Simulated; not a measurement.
**Ta2AlN3: one candidate of a structure search**

The task: take a trial cell of Ta2AlN3 to zero force and stress.

Program: an electronic-structure code. Level of theory: DFT PBE, scalar-relativistic, plane waves, PAW. These are calculated values, not measurements.

## (1) Starting point

The structure is trigonal, space group P-3m1 (No. 164). Conventional cell: a = 3.353 Å, b = 3.353 Å, c = 8.214 Å, α = 90.00°, β = 90.00°, γ = 120.00°. Around Ta (site symmetry 3m) lie 6 N at 2.37 Å. Al (site symmetry -3m) has 6 N at 2.37 Å as nearest neighbours. Around N (site symmetry -3m) lie 6 Ta at 2.37 Å. N (site symmetry 3m) is surrounded by 3 Ta at 2.37 Å and 3 Al at 2.37 Å.

Structure file:

```xyz
6
Lattice="3.3533 0.0000 0.0000 -1.6767 2.9041 0.0000 0.0000 0.0000 8.2140" Properties=species:S:1:pos:R:3 pbc="T T T"
Ta    0.0000    1.9361    1.3690
Ta    1.6767    0.9680    6.8450
Al    0.0000    0.0000    4.1070
N     0.0000    0.0000    0.0000
N     1.6767    0.9680    2.7380
N     0.0000    1.9361    5.4760
```

The start is an ordering of an alloy on its end members' structure types: elements ordered on the sites of the TaN type, Ta/Al on Ta (P-3m1, No. 164).

## (2) The guess as it stands, on a coarse mesh

input.yaml

```yaml
crystal:
  lattice:
    - [3.35333721, 0.0, 0.0]
    - [-1.6766686, 2.90407521, 0.0]
    - [0.0, 0.0, 8.21396509]
  atoms:
    - { symbol: Ta, position: [0.33333333, 0.66666667, 0.16666667] }
    - { symbol: Ta, position: [0.66666667, 0.33333333, 0.83333333] }
    - { symbol: Al, position: [0.0, 0.0, 0.5] }
    - { symbol: "N", position: [0.0, 0.0, 0.0] }
    - { symbol: "N", position: [0.66666667, 0.33333333, 0.33333333] }
    - { symbol: "N", position: [0.33333333, 0.66666667, 0.66666667] }
basis:
  ecutwfc: 420
kpoints:
  mp_grid: { grid: [6, 6, 2] }
hamiltonian:
  xc: pbe
scf:
  occupations: { method: gaussian, width: 0.1 }
  lower_state_search: "off"
output:
  forces: true
  stress: true
  eigenvalues: true
```

The run is started by

```console
dft run input.yaml --threads 1 --pin off --max-ram 2560MiB --backend cpu --events-out ev --progress --plain --runs-dir out
```

The program printed (excerpt; [...] marks lines left out):

```text
[...]
SCF converged after 7 iterations
Free energy (F): -21555.617514 eV
[...]
E sigma→0 (E₀):  -21555.604680 eV
Entropy (-TS):   -0.025667 eV (-4.278 meV/atom)
Fermi energy:    13.887700 eV
[...]
--- Forces (eV/Å), atoms counted from 1 ---
  atom   1  Ta    -0.00000000     0.00000000    -1.97613259
  atom   2  Ta     0.00000000    -0.00000000     1.97613259
  atom   3  Al     0.00000000     0.00000000     0.00000000
  atom   4  N      0.00000000     0.00000000     0.00000000
  atom   5  N     -0.00000000    -0.00000000     0.46041698
  atom   6  N      0.00000000     0.00000000    -0.46041698
[...]
--- Stress (GPa, compression-positive) ---
      -43.048644       0.000000      -0.000000
        0.000000     -43.048644       0.000000
       -0.000000       0.000000     -34.657257
  P = ⅓ Tr σ = -40.2515 GPa (-402.515 kbar)
--- Band table (eV; the first three rows and the last of 14) ---
[...]
```

It took 1 s on 1 thread of Intel Xeon 6975P-C (Granite Rapids), shared host; peak memory 0.38 GiB.

The probe gives pressure -40.3 GPa, largest force 1.98 eV/Å, gap on this mesh none (metal). A cheap, loose relaxation comes first.

## (3) Spin check on a coarse mesh

input.yaml: that of step 2 with these lines changed.

```diff
@@ -6,4 +6,4 @@
   atoms:
-    - { symbol: Ta, position: [0.33333333, 0.66666667, 0.16666667] }
-    - { symbol: Ta, position: [0.66666667, 0.33333333, 0.83333333] }
+    - { symbol: Ta, position: [0.33333333, 0.66666667, 0.16666667], spin: 1.0 }
+    - { symbol: Ta, position: [0.66666667, 0.33333333, 0.83333333], spin: 1.0 }
     - { symbol: Al, position: [0.0, 0.0, 0.5] }
@@ -25 +25,4 @@
   eigenvalues: true
+  populations: true
+magnetization:
+  spin_polarized: true
```

The run is started by

```console
dft run input.yaml --threads 1 --pin off --max-ram 2560MiB --backend cpu --events-out ev --progress --plain --runs-dir out
```

The program printed (excerpt; [...] marks lines left out):

```text
[...]
SCF converged after 18 iterations
Magnetization: 0.0000 μB (22.0000 up, 22.0000 down)
Absolute magnetization: 0.0000 μB (∫|ρ↑−ρ↓|, with the PAW one-centre terms)
Spin contamination: 0.0000 ħ² per cell (⟨S²⟩ above its minimum at these occupations)
[...]
       -0.000000       0.000000     -34.657092
  P = ⅓ Tr σ = -40.2513 GPa (-402.513 kbar)
--- Band table (eV; the first three rows and the last of 28) ---
[...]
--- Löwdin populations: 6 sites ---
  site symbol       q [e]    m [muB]
     0     Ta     12.0568     0.0000
     1     Ta     12.0568     0.0000
     2     Al      2.2139    -0.0000
     3      N      5.7647     0.0000
     4      N      5.8301     0.0000
     5      N      5.8301     0.0000
  spilling = 0.005624 (of n_electrons = 44.000000)
```

It took 3.8 s on 1 thread of Intel Xeon 6975P-C (Granite Rapids), shared host; peak memory 0.41 GiB.

Site by site:

| atom | Löwdin electrons |
| --- | --- |
| Ta1 | 12.06 |
| Ta2 | 12.06 |
| Al3 | 2.21 |
| N4 | 5.76 |
| N5 | 5.83 |
| N6 | 5.83 |

The Löwdin counts miss 0.25 of the 44 electrons, which the atomic orbitals do not span, so they are no charges.

The same cell is solved with trial moments on Ta. The largest site moment that stays is 0.00 μB and the cell's total 0.00 μB. The workflow keeps spin only above 0.25 μB on a site, so the next run goes without spin.

(Part 1 of 4 ends here.)
